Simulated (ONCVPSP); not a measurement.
# An ONCV potential for Ge, from input to tests

Do these settings give a usable potential? It is generated, then checked for transferability, scattering, ghosts and hardness.

Method: ONCVPSP 4.0.1.1 (patched build), PBEsol, scalar-relativistic.

## Step 1: The design

Typed settings, in words:

- element: germanium (Ge, Z = 32)
- type: optimised norm-conserving Vanderbilt (ONCV)
- frozen core: [Ne]
- valence charge: 22
- reference configuration: 3s2 3p6 3d10 4s2 4p2
- partial waves: 3s+4s: rc 1.20 bohr, ncon 3, nbas 7, qcut 8.4 1/bohr, 2 projectors; 3p+4p: rc 1.15 bohr, ncon 4, nbas 8, qcut 10.7 1/bohr, 2 projectors; 3d: rc 1.05 bohr, ncon 4, nbas 9, qcut 13.3 1/bohr, local
- local potential: the d channel
- core correction: not asked for

The nodes and maxima of the atom's own shells, from an earlier all-electron run, set the scale for the radii.

All-electron outer shells of the reference configuration (PBEsol, scalar-relativistic, ld1.x):

```csv
shell,level (eV),outermost node (bohr),outermost maximum (bohr)
2s,-1370.64,0.06,0.18
2p,-1198.08,–,0.14
3s,-168.12,0.26,0.54
3p,-115.43,0.23,0.54
3d,-29.31,–,0.50
4s,-11.74,0.77,1.75
4p,-3.90,0.82,2.22
```

## Step 2: Generation

File Ge.dat:

```
# ATOM AND REFERENCE CONFIGURATION
# atsym  z   nc   nv     iexc    psfile
  Ge 32.00    3    5  -116133      upf
#
#   n    l    f
    1    0    2.00
    2    0    2.00
    2    1    6.00
    3    0    2.00
    3    1    6.00
    3    2   10.00
    4    0    2.00
    4    1    2.00
#
# PSEUDOPOTENTIAL AND OPTIMIZATION
# lmax
    2
#
#   l,   rc,      ep,       ncon, nbas, qcut
    0    1.20    0.00    3    7    8.40
    1    1.15    0.00    4    8   10.70
    2    1.05    0.00    4    9   13.30
#
# LOCAL POTENTIAL
# lloc, lpopt,  rc(5),   dvloc0
    2    5    1.05    0.00
#
# VANDERBILT-KLEINMAN-BYLANDER PROJECTORs
# l, nproj, debl
    0    2    3.20
    1    2    3.00
    2    0    4.00
#
# MODEL CORE CHARGE
# icmod, fcfact, rcfact
    0    0.00    0.00
#
# LOG DERIVATIVE ANALYSIS
# epsh1, epsh2, depsh
   -8.00    5.00    0.04
#
# OUTPUT GRID
# rlmax, drl
    6.00    0.01
#
# TEST CONFIGURATIONS
# ncnf
    4
# nvcnf
#   n    l    f
    5
    3    0    2.00
    3    1    6.00
    3    2   10.00
    4    0    2.00
    4    1    1.00
#
    5
    3    0    2.00
    3    1    6.00
    3    2   10.00
    4    0    2.00
    4    1    0.00
#
    5
    3    0    2.00
    3    1    6.00
    3    2   10.00
    4    0    1.00
    4    1    0.00
#
    5
    3    0    2.00
    3    1    6.00
    3    2   10.00
    4    0    1.00
    4    1    3.00
#
```

Command:

```console
oncvpsp.x < Ge.dat > Ge.out
```

What the program wrote to Ge.out (without the consistency checks and plot data):

```text
ONCVPSP  (Optimized Norm-Conservinng Vanderbilt PSeudopotential)
scalar-relativistic version 4.0.1.1, modified

#   n    l    f        energy (Ha)
    1    0    2.00    -4.0247926E+02
    2    0    2.00    -5.0369946E+01
    2    1    6.00    -4.4028549E+01
    3    0    2.00    -6.1781554E+00
    3    1    6.00    -4.2418163E+00
    3    2   10.00    -1.0772108E+00
    4    0    2.00    -4.3157489E-01
    4    1    2.00    -1.4321623E-01

Reference configufation results
  iterations    26
  all-electron total energy (Ha)   -2.09729404D+03

Begin loop to  construct optimized pseudo wave functions
and semi-local pseudopoentials for all angular momenta

Calculating optimized projector #   1

 for l=   0

    Fraction of norm inside rc  0.979458
    Optimizing pswf for qcut=   8.38 a_B^-1,  ecut=  35.15 Ha
    Residual kinetic energy error=  1.85D-06 Ha

    Energy error per electron        Cutoff
         Ha          eV             Ha
         0.01000     0.27211       17.87
         0.00100     0.02721       22.70
         0.00010     0.00272       26.89
         0.00001     0.00027       30.41

Calculating optimized projector #   2

 for l=   0

    Fraction of norm inside rc  0.091054
    Optimizing pswf for qcut=   8.38 a_B^-1,  ecut=  35.15 Ha
    Residual kinetic energy error=  3.08D-05 Ha

    Energy error per electron        Cutoff
         Ha          eV             Ha
         0.01000     0.27211       13.41
         0.00100     0.02721       18.09
         0.00010     0.00272       23.42
         0.00001     0.00027       81.45

Calculating optimized projector #   1

 for l=   1

    Fraction of norm inside rc  0.954369
    Optimizing pswf for qcut=  10.70 a_B^-1,  ecut=  57.27 Ha
    Residual kinetic energy error=  5.05D-05 Ha

    Energy error per electron        Cutoff
         Ha          eV             Ha
         0.01000     0.27211       40.33
         0.00100     0.02721       48.26
         0.00010     0.00272       54.88
         0.00001     0.00027      135.24

Calculating optimized projector #   2

 for l=   1

    Fraction of norm inside rc  0.031097
    Optimizing pswf for qcut=  10.70 a_B^-1,  ecut=  57.27 Ha
    Residual kinetic energy error=  9.44D-06 Ha

    Energy error per electron        Cutoff
         Ha          eV             Ha
         0.01000     0.27211       29.62
         0.00100     0.02721       40.95
         0.00010     0.00272       49.77
         0.00001     0.00027       57.56

Calculating optimized projector #   1

 for l=   2

    Fraction of norm inside rc  0.826066
    Optimizing pswf for qcut=  13.29 a_B^-1,  ecut=  88.37 Ha
    Residual kinetic energy error=  1.53D-04 Ha

    Energy error per electron        Cutoff
         Ha          eV             Ha
         0.01000     0.27211       69.76
         0.00100     0.02721       80.22
         0.00010     0.00272      104.88
         0.00001     0.00027      279.22

Construct Vanderbilt / Kleinmman-Bylander projectors

B matrix Hermiticity error, ll=   0
   1   2    1.0048E-03

  Orthonormal projector coefficients -3.1587E+01  1.6320E+01

B matrix Hermiticity error, ll=   1
   1   2    4.6629E-04

  Orthonormal projector coefficients  9.6096E+00 -4.3670E+00

Pseudoatom total energy -288.139439

Diagnostic tests using Vanderbilt-Kleinman-Bylander pseudopotentials
  1 or more projectors used as specified by nproj input data

   l    rcore       rmatch      e in        delta e   norm test  slope test

   0   1.2039869   1.2405425  -6.1781554   0.0000235   0.9999957   0.9999571
   0   1.2039869   1.2405425  -0.4315749   0.0000214   1.0000820   1.0000170

   1   1.1546115   1.1896681  -4.2418163  -0.0000047   1.0003615   1.0003572
   1   1.1546115   1.1896681  -0.1432162   0.0000103   1.0000699   1.0000600

   2   1.0555193   1.0875672  -1.0772108  -0.0000117   0.9999938   1.0000229

 Testing for bound ghosts
   n   l    E NL Schr. Eq   E Basis Diag.   E Cutoff

       0                      -23.766513    131.72  WARNING - GHOST(-)
   1   0       -6.178132       -6.178062    131.72
   2   0       -0.431554       -0.352274    131.72

   2   1       -4.241821       -4.241799    228.38
   3   1       -0.143206        0.082212    228.38

 Testing for highly-localized positive-energy ghosts
       l    <radius>/rc     E Basis Diag.   E Cutoff

Test configuration 0

   n   l     f        eae           eps        diff
   1   0  2.0000 -402.47925915
   2   0  2.0000  -50.36994596
   2   1  6.0000  -44.02854919
   3   0  2.0000   -6.17815540   -6.17813193    2.35D-05
   3   1  6.0000   -4.24181632   -4.24182101   -4.69D-06
   3   2 10.0000   -1.07721084   -1.07722249   -1.17D-05
   4   0  2.0000   -0.43157489   -0.43155350    2.14D-05
   4   1  2.0000   -0.14321623   -0.14320592    1.03D-05

    Total energies and differences
      AE_ref= -2.09729404D+03  AE_tst= -2.09729404D+03  dif=  0.00D+00
      PS_ref= -2.88139439D+02  PS_tst= -2.88139439D+02  dif=  1.59D-12
      PSP excitation error= -1.59D-12

Test configuration 1

   n   l     f        eae           eps        diff
   1   0  2.0000 -402.81481964
   2   0  2.0000  -50.70273372
   2   1  6.0000  -44.36169648
   3   0  2.0000   -6.51055147   -6.51059913   -4.77D-05
   3   1  6.0000   -4.57423367   -4.57426633   -3.27D-05
   3   2 10.0000   -1.40889149   -1.40901875   -1.27D-04
   4   0  2.0000   -0.73106627   -0.73104190    2.44D-05
   4   1  1.0000   -0.41368296   -0.41366449    1.85D-05

    Total energies and differences
      AE_ref= -2.09729404D+03  AE_tst= -2.09702014D+03  dif=  2.74D-01
      PS_ref= -2.88139439D+02  PS_tst= -2.87865516D+02  dif=  2.74D-01
      PSP excitation error= -2.20D-05

Test configuration 2

   n   l     f        eae           eps        diff
   1   0  2.0000 -403.22436181
   2   0  2.0000  -51.10592045
   2   1  6.0000  -44.76566347
   3   0  2.0000   -6.91266269   -6.91316052   -4.98D-04
   3   1  6.0000   -4.97630339   -4.97657329   -2.70D-04
   3   2 10.0000   -1.80910453   -1.80959083   -4.86D-04
   4   0  2.0000   -1.07613442   -1.07612451    9.91D-06

    Total energies and differences
      AE_ref= -2.09729404D+03  AE_tst= -2.09645239D+03  dif=  8.42D-01
      PS_ref= -2.88139439D+02  PS_tst= -2.87297714D+02  dif=  8.42D-01
      PSP excitation error= -7.89D-05

Test configuration 3

   n   l     f        eae           eps        diff
   1   0  2.0000 -403.75293915
   2   0  2.0000  -51.62171909
   2   1  6.0000  -45.28256486
   3   0  2.0000   -7.42891696   -7.43206377   -3.15D-03
   3   1  6.0000   -5.49206982   -5.49397642   -1.91D-03
   3   2 10.0000   -2.31953567   -2.32150386   -1.97D-03
   4   0  1.0000   -1.48424128   -1.48434908   -1.08D-04

    Total energies and differences
      AE_ref= -2.09729404D+03  AE_tst= -2.09517392D+03  dif=  2.12D+00
      PS_ref= -2.88139439D+02  PS_tst= -2.86019053D+02  dif=  2.12D+00
      PSP excitation error= -2.65D-04

Test configuration 4

   n   l     f        eae           eps        diff
   1   0  2.0000 -402.54582572
   2   0  2.0000  -50.43387774
   2   1  6.0000  -44.09247736
   3   0  2.0000   -6.24414314   -6.24535325   -1.21D-03
   3   1  6.0000   -4.30760385   -4.30841066   -8.07D-04
   3   2 10.0000   -1.14115870   -1.14177666   -6.18D-04
   4   0  1.0000   -0.46671607   -0.46671833   -2.25D-06
   4   1  3.0000   -0.16862105   -0.16861185    9.20D-06

    Total energies and differences
      AE_ref= -2.09729404D+03  AE_tst= -2.09700073D+03  dif=  2.93D-01
      PS_ref= -2.88139439D+02  PS_tst= -2.87846112D+02  dif=  2.93D-01
      PSP excitation error= -2.42D-05
```

It took 4 s on 1 thread of Neoverse-V1, shared host.

All-electron and pseudo partial waves u(r) = r·R(r), from the program's wave files:

| r (bohr) | 3p AE | 3p PS |
| --- | --- | --- |
| 0.060 | -0.5061 | 0.0413 |
| 0.120 | -0.7065 | 0.1593 |
| 0.180 | -0.4133 | 0.3378 |
| 0.240 | 0.0788 | 0.5533 |
| 0.300 | 0.5576 | 0.7781 |
| 0.360 | 0.9301 | 0.9857 |
| 0.420 | 1.1746 | 1.1542 |
| 0.480 | 1.3032 | 1.2687 |
| 0.540 | 1.3425 | 1.3245 |
| 0.600 | 1.3184 | 1.3241 |
| 0.660 | 1.2525 | 1.2758 |
| 0.720 | 1.1622 | 1.1922 |
| 0.780 | 1.0595 | 1.0868 |
| 0.840 | 0.9531 | 0.9725 |
| 0.900 | 0.8485 | 0.8592 |
| 0.960 | 0.7491 | 0.7533 |
| 1.020 | 0.6570 | 0.6579 |
| 1.080 | 0.5730 | 0.5729 |
| 1.140 | 0.4976 | 0.4974 |
| 1.200 | 0.4304 | 0.4303 |
| 1.260 | 0.3711 | 0.3710 |
| 1.320 | 0.3192 | 0.3191 |
| 1.380 | 0.2739 | 0.2738 |
| 1.440 | 0.2345 | 0.2344 |
| 1.500 | 0.2005 | 0.2005 |
| 1.560 | 0.1712 | 0.1711 |

## Step 3: Transferability, from the output's test configurations

Excitation and ionisation energies from 3s2 3p6 3d10 4s2 4p2, with the error of the potential.

| valence configuration | charge | ΔE all-electron (eV) | error AE − PS (meV) |
| --- | --- | --- | --- |
| 3s2 3p6 3d10 4s2 4p1 | +1 | 7.453 | -0.6 |
| 3s2 3p6 3d10 4s2 4p0 | +2 | 22.902 | -2.1 |
| 3s2 3p6 3d10 4s1 4p0 | +3 | 57.691 | -7.2 |
| 3s2 3p6 3d10 4s1 4p3 | 0 | 7.981 | -0.7 |

## Step 4: Does it scatter like the atom?

Taken from the files of the generation run. The phase is arctan(r·R′/R) of the radial function R, unwrapped, with energies in Ha. A pole is an energy at which the radial function vanishes at the test radius. The pseudo phase is shifted by a multiple of π to meet the all-electron one at the reference energy. Levels narrower than the energy grid can be missing from the poles. The last column is the largest difference on the grid between −0.5 and +0.5 Ha.

| channel | radius (bohr) | reference (Ha) | poles AE | poles PS | window around the reference with phases within 0.05 rad (Ha) | largest difference near zero (rad) |
| --- | --- | --- | --- | --- | --- | --- |
| s | 1.22 | -0.43 | -5.82 | -5.81 | the whole range | 0.003 |
| p | 1.17 | -0.14 | -3.63 | -3.63 | the whole range | 0.000 |
| d | 1.07 | -1.08 | 0.12 | 0.27 | -1.8 to 0.9 | 0.030 |

Phases (rad) along the scan:

| E (Ha) | d AE | d PS | s AE | s PS |
| --- | --- | --- | --- | --- |
| -7.96 | 1.248 | 1.265 | 1.132 | 1.140 |
| -7.24 | 1.224 | 1.244 | 0.902 | 0.915 |
| -6.52 | 1.193 | 1.216 | -0.732 | -0.726 |
| -5.80 | 1.153 | 1.181 | -1.577 | -1.575 |
| -5.08 | 1.097 | 1.132 | -1.735 | -1.733 |
| -4.36 | 1.014 | 1.059 | -1.819 | -1.816 |
| -3.64 | 0.875 | 0.935 | -1.888 | -1.885 |
| -2.92 | 0.597 | 0.682 | -1.963 | -1.960 |
| -2.20 | -0.042 | 0.047 | -2.057 | -2.054 |
| -1.48 | -0.888 | -0.878 | -2.190 | -2.188 |
| -0.76 | -1.326 | -1.323 | -2.400 | -2.400 |
| -0.04 | -1.537 | -1.517 | -2.752 | -2.751 |
| 0.68 | -1.670 | -1.628 | -3.269 | -3.263 |
| 1.40 | -1.777 | -1.706 | -3.765 | -3.751 |
| 2.12 | -1.885 | -1.772 | -4.085 | -4.068 |
| 2.84 | -2.015 | -1.836 | -4.276 | -4.257 |
| 3.56 | -2.199 | -1.903 | -4.395 | -4.376 |
| 4.28 | -2.492 | -1.982 | -4.476 | -4.456 |
| 5.00 | -2.961 | -2.083 | -4.534 | -4.514 |

## Step 5: Plane-wave cutoff and ghosts

From the same output: the cutoffs (Ha) at which the residual kinetic energy of the hardest occupied pseudo-wave falls to 1 and 0.1 mHa per electron are 80 Ha and 105 Ha.

The program's own ghost test: GHOST(-) flagged for s at -646.7 eV; no localised positive-energy state flagged.

Cutoff (Ha) at which the first wave of each channel reaches a given error (Ha per electron):

| error | s | p | d |
| --- | --- | --- | --- |
| 1.0e-02 | 17.9 | 40.3 | 69.8 |
| 3.2e-03 | 20.4 | 44.6 | 75.3 |
| 1.0e-03 | 22.7 | 48.3 | 80.2 |
| 3.2e-04 | 25.1 | 51.5 | 84.7 |
| 1.0e-04 | 26.9 | 54.9 | 104.9 |
| 3.2e-05 | 28.6 | 68.0 | 219.0 |
| 1.0e-05 | 30.4 | 135.2 | 279.2 |

## Step 6: Outcome

| quantity | value |
| --- | --- |
| cutoffs for 1 and 0.1 mHa per electron, occupied waves | 80 Ha and 105 Ha |
| bound ghosts | s at -646.72 eV |
| GHOST(+) flags | none at low energy |
| largest test error (AE − PS) | -7.2 meV, for 3s2 3p6 3d10 4s1 4p0 |
| largest phase difference near zero energy, channels read | 0.030 rad |

What this shows: A bound ghost (s) makes it unfit for use: electrons can fall into a state that the atom doesn't have. By total energies transferability is good: the largest error is 7.2 meV on 57.7 eV, for 3s2 3p6 3d10 4s1 4p0. Atomic tests can pass in spite of a ghost, since they solve only for the levels asked. The potential is very hard: the looser tolerance needs 80 Ha. At the looser tolerance the 3d wave is the slowest; 3p needs 48 Ha. Near zero energy the largest phase difference among the channels read is 0.03 rad, in the d channel (at the energies tabulated). These are tests on the free atom; a crystal test is still owed.
